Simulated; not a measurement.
# ZnHgO3: what a guessed cell relaxes into, part 2 of 3

Where does this trial cell of ZnHgO3 go when cell and atoms are let free?

DFT PBE, scalar-relativistic, plane waves, PAW. The steps go on from the part before.

## 3. Coarse relaxation

Input file input.yaml:

```yaml
crystal:
  lattice:
    - [-2.71202146, 2.71202146, 3.83537753]
    - [2.71202146, -2.71202146, 3.83537753]
    - [2.71202146, 2.71202146, -3.83537753]
  atoms:
    - { symbol: Zn, position: [0.5, 0.5, 0.0] }
    - { symbol: Zn, position: [0.0, 0.0, 0.0] }
    - { symbol: Hg, position: [0.75, 0.25, 0.5] }
    - { symbol: Hg, position: [0.25, 0.75, 0.5] }
    - { symbol: O, position: [0.28611204, 0.78611204, 0.07222408] }
    - { symbol: O, position: [0.78611204, 0.71388796, 0.5] }
    - { symbol: O, position: [0.75, 0.75, 0.0] }
    - { symbol: O, position: [0.71388796, 0.21388796, 0.92777592] }
    - { symbol: O, position: [0.21388796, 0.28611204, 0.5] }
    - { symbol: O, position: [0.25, 0.25, 0.0] }
basis:
  ecutwfc: 420
kpoints:
  mp_grid: { grid: [4, 4, 4] }
hamiltonian:
  xc: pbe
scf:
  occupations: { method: gaussian, width: 0.1 }
  lower_state_search: "off"
output:
  forces: true
  stress: true
  eigenvalues: true
relax:
  adjacent_minimum: "off"
  f_tol: 0.04
  max_steps: 70
  cell: { stress_tol: 0.4 }
```

On the command line:

```
$ dft run input.yaml --threads 1 --pin off --max-ram 2560MiB --backend cpu --events-out ev --progress --plain --runs-dir out
```

Standard output:

```text
Warning: RAYON_NUM_THREADS=1 ignored (pool sized by the plan → 1); use --threads N
Engine: dft, aarch64-unknown-linux-gnu
Pseudopotentials: kind: paw
Pseudopotential: Zn, paw, valence charge 12, recommended cutoff 420 eV (normal), Zn.paw
Pseudopotential: Hg, paw, valence charge 20, recommended cutoff 420 eV (normal), Hg.paw
Pseudopotential: O, paw, valence charge 6, recommended cutoff 420 eV (normal), O.paw
Functional definition: PBE
  parameter kappa = 0.804
  parameter beta = 0.06672455060314922
  exchange = pbe_x(kappa = kappa, mu = beta*pi^2/3)
  correlation = pbe_c(beta = beta)
Crystal: 10 atoms, lattice volume = 112.838 Å³
Basis set: ecut = 420 eV, 2229 PW (Γ), exchange–correlation on 80×80×80 points (8 copies of the dense FFT grid, shifted against one another)
Bands: 60, of which v1, the nominal top of the filled ones, is band 50 counted from 1 (49 counted from 0)
Symmetry: 16 space group operations
Space group: I4/mcm (ITA 140), of the structure as read, at distance tolerance 4.8e-5 Å
k-points: 13 of 64
Non-local potential: Zn, projectors of the file, l = 0: 2, l = 1: 2, l = 2: 3, l = 3: 1
Non-local potential: Hg, projectors of the file, l = 0: 3, l = 1: 2, l = 2: 2, l = 3: 1
Non-local potential: O, projectors of the file, l = 0: 2, l = 1: 2, l = 2: 1
PAW form: soft (Blöchl's): semilocal exchange-correlation on the pseudo side does not see the compensation charge
PAW one-centre angular grid: Zn, 590 points (default); XC on 64 Gauss nodes
PAW one-centre angular grid: Hg, 590 points (default); XC on 64 Gauss nodes
PAW one-centre angular grid: O, 110 points (default); XC on 64 Gauss nodes
Initial density: superposition of atomic densities (neutral atoms: chi_scale 0, normalization atom), corrected by the library's trained network
Initial wavefunctions: pseudopotential atomic-orbital guess
Functional: x = pbe(κ = 0.804, μ = 0.2195149727645171), c = pbe(β = 0.06672455060314922)
SCF iter   1: F=—  HF=-37655.475354 eV  |F-HF|=—  |Δ(HF+E_count)|=         —  Δρ=9.85e-3  dr2=1.02e-1  ethr=1.77e-3  ⟨swp⟩=5.1  Hψ=2621  notcnv=0  defer=11
preconditioner: auto → Kerker (q_TF=auto, 2.674 Å⁻¹)  [metal: Δε(μ)=0.040 eV  Ē_g=12.113 eV  σ=0.100 eV  W_gap=0.22  n_scr=26 (ndim 8)  ℏωp=32.0 eV  f_vac=0.000  D(μ)=11.98/eV (n_scr^D=168)]
SCF iter   2: F=—  HF=-37655.467596 eV  |F-HF|=—  |Δ(HF+E_count)|=   7.76e-3  Δρ=3.96e-3  dr2=2.17e-2  ethr=1.02e-4  ⟨swp⟩=1.1  Hψ=899  notcnv=0  defer=21
SCF iter   3: F=—  HF=-37655.465280 eV  |F-HF|=—  |Δ(HF+E_count)|=   2.32e-3  Δρ=1.18e-3  dr2=1.05e-3  ethr=2.17e-5  ⟨swp⟩=1.0  Hψ=731  notcnv=0  defer=21
SCF iter   4: F=—  HF=-37655.465228 eV  |F-HF|=—  |Δ(HF+E_count)|=   5.24e-5  Δρ=5.62e-4  dr2=4.24e-4  ethr=1.05e-6  ⟨swp⟩=2.0  Hψ=1137  notcnv=0  defer=21
SCF iter   5: F=—  HF=-37655.465136 eV  |F-HF|=—  |Δ(HF+E_count)|=   9.23e-5  Δρ=1.63e-4  dr2=4.97e-5  ethr=4.24e-7  ⟨swp⟩=2.0  Hψ=1094  notcnv=0  defer=21
SCF iter   6: F=—  HF=-37655.465139 eV  |F-HF|=—  |Δ(HF+E_count)|=   3.42e-6  Δρ=8.13e-5  dr2=6.04e-6  ethr=4.97e-8  ⟨swp⟩=2.2  Hψ=1162  notcnv=0  defer=21
SCF iter   7: F=—  HF=-37655.465139 eV  |F-HF|=—  |Δ(HF+E_count)|=   5.22e-8  Δρ=2.56e-5  dr2=5.73e-7  ethr=6.04e-9  ⟨swp⟩=2.0  Hψ=1192  notcnv=0  defer=21
SCF iter   8: F=-37655.465139 eV  HF=-37655.465139 eV  |F-HF|=1.88e-9  |Δ(HF+E_count)|=   2.39e-7  Δρ=7.22e-6  dr2=6.11e-8  ethr=1.00e-10  ⟨swp⟩=9.3  Hψ=3242  notcnv=0
SCF 1 converged in 8 iterations: F = -37655.465139 eV  dr2 = 6.11e-8
relax step   1: F+E_penalty+E_count = -37655.46513926 eV  Δ(F+E_penalty+E_count) = +0.000e0 eV  max|allowed force component| = 7.017e-1 eV/Å  Δτ_max = 0.0000 Å  P = +7.080 GPa  Ω = 112.838 Å³  (8 SCF iters, dr2 threshold 1.00e-7 eV, accepted)
Crystal: 10 atoms, lattice volume = 115.033 Å³
Initial density: handed on by an earlier stage of this run
Initial wavefunctions: those handed on with the density
iter 1 solved again at ethr=1.77e-4 eV; its pass at ethr=3.10e-3 eV (dr2=1.77e-1 eV) is discarded
SCF iter   1: F=—  HF=-37656.072436 eV  |F-HF|=—  |Δ(HF+E_count)|=         —  Δρ=1.94e-2  dr2=1.76e-1  ethr=1.77e-4  ⟨swp⟩=1.9  Hψ=3372  notcnv=0
preconditioner: auto → Kerker (q_TF=auto, 2.665 Å⁻¹)  [metal: Δε(μ)=0.038 eV  Ē_g=11.967 eV  σ=0.100 eV  W_gap=0.21  n_scr=26 (ndim 8)  ℏωp=31.7 eV  f_vac=0.000  D(μ)=13.10/eV (n_scr^D=168)]
SCF iter   2: F=—  HF=-37656.048026 eV  |F-HF|=—  |Δ(HF+E_count)|=   2.44e-2  Δρ=8.88e-3  dr2=3.91e-2  ethr=1.76e-4  ⟨swp⟩=1.7  Hψ=791  notcnv=0
SCF iter   3: F=—  HF=-37656.044732 eV  |F-HF|=—  |Δ(HF+E_count)|=   3.29e-3  Δρ=2.01e-3  dr2=3.34e-3  ethr=3.91e-5  ⟨swp⟩=2.0  Hψ=1217  notcnv=0
SCF iter   4: F=—  HF=-37656.044397 eV  |F-HF|=—  |Δ(HF+E_count)|=   3.35e-4  Δρ=7.15e-4  dr2=4.67e-4  ethr=3.34e-6  ⟨swp⟩=2.0  Hψ=1114  notcnv=0
SCF iter   5: F=—  HF=-37656.044482 eV  |F-HF|=—  |Δ(HF+E_count)|=   8.44e-5  Δρ=1.78e-4  dr2=3.85e-5  ethr=4.67e-7  ⟨swp⟩=2.0  Hψ=1249  notcnv=0
SCF iter   6: F=—  HF=-37656.044490 eV  |F-HF|=—  |Δ(HF+E_count)|=   8.68e-6  Δρ=4.40e-5  dr2=2.31e-6  ethr=3.85e-8  ⟨swp⟩=2.0  Hψ=1225  notcnv=0
SCF iter   7: F=-37656.044491 eV  HF=-37656.044491 eV  |F-HF|=1.12e-7  |Δ(HF+E_count)|=   9.81e-7  Δρ=1.70e-5  dr2=2.83e-7  ethr=1.00e-9  ⟨swp⟩=6.6  Hψ=3146  notcnv=0
SCF 2 converged in 7 iterations: F = -37656.044491 eV  dr2 = 2.83e-7
relax step   2: F+E_penalty+E_count = -37656.04449120 eV  Δ(F+E_penalty+E_count) = -5.794e-1 eV  max|allowed force component| = 6.144e-1 eV/Å  Δτ_max = 0.1363 Å  P = +3.325 GPa  Ω = 115.033 Å³  energy of the carried Pulay correction = -1.006e-2 eV  (7 SCF iters, dr2 threshold 1.00e-6 eV, accepted)
Crystal: 10 atoms, lattice volume = 115.807 Å³
iter 1 solved again at ethr=1.17e-3 eV; its pass at ethr=3.10e-3 eV (dr2=1.17e0 eV) is discarded
SCF iter   1: F=—  HF=-37656.607222 eV  |F-HF|=—  |Δ(HF+E_count)|=         —  Δρ=3.51e-2  dr2=1.16e0  ethr=1.17e-3  ⟨swp⟩=1.8  Hψ=3309  notcnv=0
preconditioner: auto → Kerker (q_TF=auto, 2.662 Å⁻¹)  [metal: Δε(μ)=0.033 eV  Ē_g=11.871 eV  σ=0.100 eV  W_gap=0.18  n_scr=26 (ndim 8)  ℏωp=31.6 eV  f_vac=0.000  D(μ)=18.11/eV (n_scr^D=282)]
SCF iter   2: F=—  HF=-37656.504375 eV  |F-HF|=—  |Δ(HF+E_count)|=   1.03e-1  Δρ=1.54e-2  dr2=2.56e-1  ethr=1.16e-3  ⟨swp⟩=2.0  Hψ=862  notcnv=0
SCF iter   3: F=—  HF=-37656.480963 eV  |F-HF|=—  |Δ(HF+E_count)|=   2.34e-2  Δρ=4.93e-3  dr2=2.62e-2  ethr=2.56e-4  ⟨swp⟩=1.7  Hψ=995  notcnv=0  defer=1
SCF iter   4: F=—  HF=-37656.476822 eV  |F-HF|=—  |Δ(HF+E_count)|=   4.14e-3  Δρ=1.61e-3  dr2=2.83e-3  ethr=2.62e-5  ⟨swp⟩=2.0  Hψ=1095  notcnv=0  defer=1
SCF iter   5: F=—  HF=-37656.476840 eV  |F-HF|=—  |Δ(HF+E_count)|=   1.86e-5  Δρ=5.36e-4  dr2=2.13e-4  ethr=2.83e-6  ⟨swp⟩=2.1  Hψ=1134  notcnv=0  defer=1
SCF iter   6: F=—  HF=-37656.476818 eV  |F-HF|=—  |Δ(HF+E_count)|=   2.27e-5  Δρ=1.37e-4  dr2=1.81e-5  ethr=2.13e-7  ⟨swp⟩=2.1  Hψ=1237  notcnv=0  defer=1
SCF iter   7: F=—  HF=-37656.476829 eV  |F-HF|=—  |Δ(HF+E_count)|=   1.17e-5  Δρ=6.36e-5  dr2=4.15e-6  ethr=1.81e-8  ⟨swp⟩=2.0  Hψ=1113  notcnv=0  defer=1
SCF iter   8: F=-37656.476830 eV  HF=-37656.476830 eV  |F-HF|=3.50e-7  |Δ(HF+E_count)|=   8.93e-7  Δρ=2.05e-5  dr2=2.84e-7  ethr=1.00e-9  ⟨swp⟩=8.6  Hψ=3324  notcnv=0
SCF 3 converged in 8 iterations: F = -37656.476830 eV  dr2 = 2.84e-7
relax step   3: F+E_penalty+E_count = -37656.47682984 eV  Δ(F+E_penalty+E_count) = -4.323e-1 eV  max|allowed force component| = 8.132e-2 eV/Å  Δτ_max = 0.1953 Å  P = +2.741 GPa  Ω = 115.807 Å³  energy of the carried Pulay correction = -1.357e-2 eV  (8 SCF iters, dr2 threshold 1.00e-6 eV, accepted)
[... 13 lines left out ...]
relax step   4: F+E_penalty+E_count = -37656.50242125 eV  Δ(F+E_penalty+E_count) = -2.559e-2 eV  max|allowed force component| = 1.248e-2 eV/Å  Δτ_max = 0.0278 Å  P = -0.641 GPa  Ω = 119.249 Å³  energy of the carried Pulay correction = -2.886e-2 eV  (7 SCF iters, dr2 threshold 1.00e-6 eV, accepted)
[... 11 lines left out ...]
relax step   5: F+E_penalty+E_count = -37656.50475233 eV  Δ(F+E_penalty+E_count) = -2.331e-3 eV  max|allowed force component| = 2.827e-2 eV/Å  Δτ_max = 0.0041 Å  P = -0.633 GPa  Ω = 119.413 Å³  energy of the carried Pulay correction = -2.958e-2 eV  (6 SCF iters, dr2 threshold 1.00e-6 eV, accepted)
[... 11 lines left out ...]
relax step   6: F+E_penalty+E_count = -37656.50836863 eV  Δ(F+E_penalty+E_count) = -3.616e-3 eV  max|allowed force component| = 1.544e-2 eV/Å  Δτ_max = 0.0107 Å  P = +0.118 GPa  Ω = 119.115 Å³  energy of the carried Pulay correction = -2.827e-2 eV  (6 SCF iters, dr2 threshold 1.00e-6 eV, accepted)
[... 10 lines left out ...]
relax step   7: F+E_penalty+E_count = -37656.55001801 eV  Δ(F+E_penalty+E_count) = -4.165e-2 eV  max|allowed force component| = 1.552e-2 eV/Å  Δτ_max = 0.0000 Å  P = +0.624 GPa  Ω = 119.115 Å³  stress off target by 7.23e-1 GPa  SCF on the basis re-selected at this cell (its energy is not comparable with the rows above)  (6 SCF iters)
[... 13 lines left out ...]
relax step   8: F+E_penalty+E_count = -37656.54836694 eV  Δ(F+E_penalty+E_count) = +1.651e-3 eV  max|allowed force component| = 8.310e-3 eV/Å  Δτ_max = 0.0037 Å  P = -0.007 GPa  Ω = 119.910 Å³  energy of the carried Pulay correction = -3.730e-3 eV  (6 SCF iters, dr2 threshold 1.00e-6 eV, accepted)
iter 1 solved again at ethr=7.91e-8 eV; its pass at ethr=3.10e-3 eV (dr2=7.91e-5 eV) is discarded
SCF iter   1: F=—  HF=-37656.551127 eV  |F-HF|=—  |Δ(HF+E_count)|=         —  Δρ=2.59e-4  dr2=2.69e-6  ethr=7.91e-8  ⟨swp⟩=3.0  Hψ=4689  notcnv=0
preconditioner: auto → Kerker (q_TF=auto, 2.647 Å⁻¹)  [metal: Δε(μ)=0.004 eV  Ē_g=11.587 eV  σ=0.100 eV  W_gap=0.02  n_scr=42 (ndim 8)  ℏωp=31.1 eV  f_vac=0.001  D(μ)=17.64/eV (n_scr^D=274)]
SCF iter   2: F=—  HF=-37656.551642 eV  |F-HF|=—  |Δ(HF+E_count)|=   5.15e-4  Δρ=1.32e-4  dr2=7.08e-7  ethr=2.69e-9  ⟨swp⟩=2.2  Hψ=1096  notcnv=0
SCF iter   3: F=—  HF=-37656.551820 eV  |F-HF|=—  |Δ(HF+E_count)|=   1.78e-4  Δρ=9.60e-6  dr2=1.57e-8  ethr=7.08e-10  ⟨swp⟩=2.0  Hψ=1327  notcnv=0
iter 4 did not close the SCF: its close was put off for the readings that it lacked (scf_convergence_deferred on its scf_iter line)
SCF iter   4: F=-37656.551821 eV  HF=-37656.551821 eV  |F-HF|=5.09e-9  |Δ(HF+E_count)|=   6.74e-7  Δρ=2.13e-6  dr2=6.22e-9  ethr=1.57e-11  ⟨swp⟩=2.0  Hψ=1248  notcnv=0
iter 5 did not close the SCF: its close was put off for the readings that it lacked (scf_convergence_deferred on its scf_iter line)
SCF iter   5: F=-37656.551821 eV  HF=-37656.551821 eV  |F-HF|=1.56e-9  |Δ(HF+E_count)|=   1.45e-9  Δρ=1.44e-6  dr2=1.65e-9  ethr=6.22e-12  ⟨swp⟩=2.0  Hψ=1131  notcnv=0
SCF iter   6: F=-37656.551821 eV  HF=-37656.551821 eV  |F-HF|=6.55e-11  |Δ(HF+E_count)|=   1.88e-9  Δρ=3.57e-7  dr2=1.76e-10  ethr=1.65e-12  ⟨swp⟩=1.9  Hψ=2467  notcnv=0
SCF 9 converged in 6 iterations: F = -37656.551821 eV  dr2 = 1.76e-10
relax step   9: F+E_penalty+E_count = -37656.55182071 eV  Δ(F+E_penalty+E_count) = -3.454e-3 eV  max|allowed force component| = 8.396e-3 eV/Å  Δτ_max = 0.0000 Å  P = +0.013 GPa  Ω = 119.910 Å³  stress off target by 2.76e-2 GPa  SCF on the basis re-selected at this cell (its energy is not comparable with the rows above)  (6 SCF iters)
basis re-selected at this cell: Δ(F+E_penalty+E_count) = -3.454e-3 eV, ΔP = +0.020 GPa vs the last step (what re-selecting the basis moved, of the pressure what is left beyond the Pulay correction that the steps carried, after the strain that the cell walked since its last selection, with what the two solves' SCF thresholds leave and, on support functions, any second-order correction that the steps lacked; it is no measure of the basis error at this ecutwfc). This SCF's stress stands 2.76e-2 GPa from its target on what of the cell is left free (relax.cell.stress_tol is 4.00e-1 GPa) and its largest allowed force component is 8.40e-3 eV/Å (relax.f_tol is 4.00e-2 eV/Å): within both
SCF converged after 6 iterations
Free energy (F): -37656.551821 eV
Harris-Foulkes:  -37656.551821 eV  (|F-HF|=6.55e-11)
Internal energy: -37656.463648 eV  (E = F + TS)
E sigma→0 (E₀):  -37656.507734 eV
Entropy (-TS):   -0.088173 eV (-8.817 meV/atom)
Fermi energy:    9.193141 eV
--- Per-component energies (eV) ---
  E_band       = -739.102848
  E_kinetic    = 2495.601720
  E_local      = -9868.813189  (includes V_loc(G=0)·N_el)
  E_nonlocal   = 1666.050079
  E_hartree    = 4011.456823
  E_xc         = -1148.452718
  E_vxc        = -1181.283082  (∫ρ·V_xc dr)
  E_paw        = -24483.585711  (= ΣΔE_a)
  E_vpaw       = -1873.587431  (= ΣTr[D̂ρ^β])
  E_aug_tail   = 0.015221  (compensation charges beyond the density's cutoff)
  E_ewald      = -10328.735872
  E_smearing   = -0.088173  (= −TS)
  E_closure    = 0.000000  (closes the sum)
  Σ components = -37656.551821   (vs F -37656.551821, Δ=0.00e0)
--- Forces (eV/Å), atoms counted from 1 ---
  atom   1  Zn    -0.00000000     0.00000000     0.00000000
  atom   2  Zn    -0.00000000    -0.00000000     0.00000000
  atom   3  Hg     0.00000000     0.00000000     0.00000000
  atom   4  Hg    -0.00000000     0.00000000     0.00000000
  atom   5  O      0.00839610     0.00839610     0.00000000
  atom   6  O     -0.00839610     0.00839610     0.00000000
  atom   7  O     -0.00000000     0.00000000     0.00000000
  atom   8  O     -0.00839610    -0.00839610    -0.00000000
  atom   9  O      0.00839610    -0.00839610     0.00000000
  atom  10  O      0.00000000    -0.00000000     0.00000000
  max |Σ_I F_I| component: 1.04e-17 eV/Å
--- Stress (GPa, compression-positive) ---
        0.027594       0.000000      -0.000000
        0.000000       0.027594      -0.000000
       -0.000000       0.000000      -0.016747
  P = ⅓ Tr σ = 0.0128 GPa (0.128 kbar)
--- Band table (eV; the first three rows and the last of 13) ---
  k-point 0: bands = ["-103.5885", "-103.5885", "-52.1139", "-52.1121", "-52.0602", "-52.0602", "-52.0596", "-52.0596", "-8.7049", "-7.3699", "-7.3521", "-7.3022", "-7.3022", "-7.1985", "2.2894", "3.1270", "3.1832", "3.1832", "3.4164", "3.5213", "3.6257", "3.8301", "3.8301", "4.0713", "4.2769", "4.2943", "4.2943", "4.3494", "4.3511", "4.4001", "4.4001", "4.4993", "4.6468", "4.6951", "4.7304", "5.3187", "5.6207", "5.6207", "6.1561", "6.6832", "6.9963", "6.9963", "7.4697", "7.9726", "8.2147", "8.2147", "8.9722", "8.9722", "9.3724", "9.3724", "9.4067", "10.0705", "10.4759", "12.6948", "15.7227", "18.8098", "18.8098", "19.6262", "19.6262", "20.6442"]
  k-point 1: bands = ["-103.5885", "-103.5885", "-52.1140", "-52.1121", "-52.0602", "-52.0600", "-52.0598", "-52.0596", "-8.4779", "-7.5252", "-7.4291", "-7.3755", "-7.3590", "-7.0904", "2.2788", "2.9821", "3.1153", "3.2518", "3.2835", "3.5417", "3.6445", "3.7994", "3.8366", "3.8511", "3.8796", "4.0010", "4.1824", "4.3601", "4.4044", "4.4159", "4.4408", "4.5361", "4.6334", "4.7408", "4.7482", "5.6411", "5.6935", "5.7624", "6.1770", "6.7946", "7.3410", "7.6667", "7.7785", "7.9655", "8.1302", "8.3118", "8.7222", "8.7355", "9.1608", "9.2661", "9.3715", "9.8550", "11.6378", "13.1667", "16.1574", "17.7414", "17.8214", "18.9743", "19.1275", "19.5362"]
  k-point 2: bands = ["-103.5885", "-103.5885", "-52.1140", "-52.1121", "-52.0604", "-52.0603", "-52.0596", "-52.0595", "-8.0465", "-7.8005", "-7.6062", "-7.4462", "-7.3658", "-7.0200", "2.2613", "2.7608", "2.9390", "3.0438", "3.3924", "3.4551", "3.4890", "3.7382", "3.7455", "3.8205", "3.9168", "3.9387", "3.9947", "4.3221", "4.3434", "4.4150", "4.6112", "4.6266", "4.7744", "4.8250", "5.4275", "5.5273", "5.5788", "6.1619", "6.5881", "6.7782", "6.8689", "7.5076", "7.6294", "7.7638", "8.4309", "8.8396", "8.8598", "8.8711", "9.0024", "9.2002", "9.2761", "9.7564", "12.9261", "13.7621", "15.5463", "17.0063", "17.3057", "18.1658", "18.9479", "19.2975"]
  k-point 12: bands = ["-103.5885", "-103.5885", "-52.1140", "-52.1120", "-52.0604", "-52.0604", "-52.0595", "-52.0595", "-8.0737", "-7.6828", "-7.5020", "-7.4441", "-7.3098", "-7.3098", "2.3049", "2.8097", "3.0913", "3.2093", "3.2537", "3.2537", "3.6757", "3.6757", "3.7859", "3.7859", "3.8871", "4.1099", "4.1603", "4.1835", "4.3437", "4.3437", "4.6157", "4.7053", "4.7277", "4.8085", "4.9560", "5.9856", "6.3081", "6.4848", "6.4848", "6.5664", "6.7397", "7.5809", "7.5809", "7.9281", "8.0419", "8.0419", "8.5174", "9.0260", "9.0260", "9.0710", "9.0710", "9.2838", "12.9097", "13.5916", "16.8874", "17.2623", "17.2623", "18.3862", "19.8141", "20.1330"]
--- Relaxed structure (7 steps of the walk, 7 accepted, 2 SCFs on fresh bases) ---
  F+E_penalty+E_count = -37656.55182071 eV   max|allowed force component| = 8.396e-3 eV/Å   (the final SCF, on the basis selected at the relaxed cell)
  cell:  # Å, volume = 119.9103 Å³
    - [-2.802956474779063, 2.802956474779063, 3.815607880740557]
    - [2.802956474779063, -2.802956474779063, 3.815607880740557]
    - [2.802956474779063, 2.802956474779063, -3.815607880740557]
  atoms:
    - { symbol: Zn, position: [0.49999999999999994, 0.49999999999999994, -3.118255909887563e-19] }
    - { symbol: Zn, position: [-8.555214932255664e-19, 5.436959022368092e-19, -3.118255909887572e-19] }
    - { symbol: Hg, position: [0.75, 0.24999999999999994, 0.49999999999999994] }
    - { symbol: Hg, position: [0.24999999999999992, 0.75, 0.49999999999999994] }
    - { symbol: O, position: [0.33334737972528217, 0.8333473797252822, 0.1666947594505644] }
    - { symbol: O, position: [0.8333473797252821, 0.6666526202747177, 0.5] }
    - { symbol: O, position: [0.7499999999999999, 0.7499999999999999, -3.118255909887574e-19] }
    - { symbol: O, position: [0.6666526202747176, 0.16665262027471778, 0.8333052405494354] }
    - { symbol: O, position: [0.16665262027471778, 0.3333473797252822, 0.5] }
    - { symbol: O, position: [0.24999999999999997, 0.24999999999999997, -3.1182559098875767e-19] }
```

Wall time 1.7 min (1 thread of Arm Neoverse N1, shared host); peak memory 0.44 GiB.

The steps of the relaxation:

| step | energy from step 1 (eV/cell) | largest force component (eV/Å) | pressure (GPa) | volume (Å³) |
| --- | --- | --- | --- | --- |
| 1 | 0.0000 | 0.7017 | 7.08 | 112.84 |
| 2 | -0.5794 | 0.6144 | 3.32 | 115.03 |
| 3 | -1.0117 | 0.0813 | 2.74 | 115.81 |
| 4 | -1.0373 | 0.0125 | -0.64 | 119.25 |
| 5 | -1.0396 | 0.0283 | -0.63 | 119.41 |
| 6 | -1.0432 | 0.0154 | 0.12 | 119.12 |
| 7 | -1.0849 | 0.0155 | 0.62 | 119.12 |
| 8 | -1.0832 | 0.0083 | -0.01 | 119.91 |
| 9 | -1.0867 | 0.0084 | 0.01 | 119.91 |

Step 1 is the start. Steps 7, 9 each repeat the geometry before them on a plane-wave basis chosen anew, so the energy can jump there without any move.

Lengths and angles in the start's conventional setting:

|  | before | after | change |
| --- | --- | --- | --- |
| a (Å) | 5.424 | 5.606 | +3.4 % |
| b (Å) | 5.424 | 5.606 | +3.4 % |
| c (Å) | 7.671 | 7.631 | -0.5 % |
| volume (Å³/atom) | 11.28 | 11.99 | +6.3 % |
| shortest distance (Å) | 1.918 | 1.908 | -0.5 % |
| space group (0.01 Å) | I4/mcm | I4/mcm | same |

The run keeps the 16 symmetry operations of the start, so it could not have lowered the symmetry.

(Continued in part 3 of 3.)
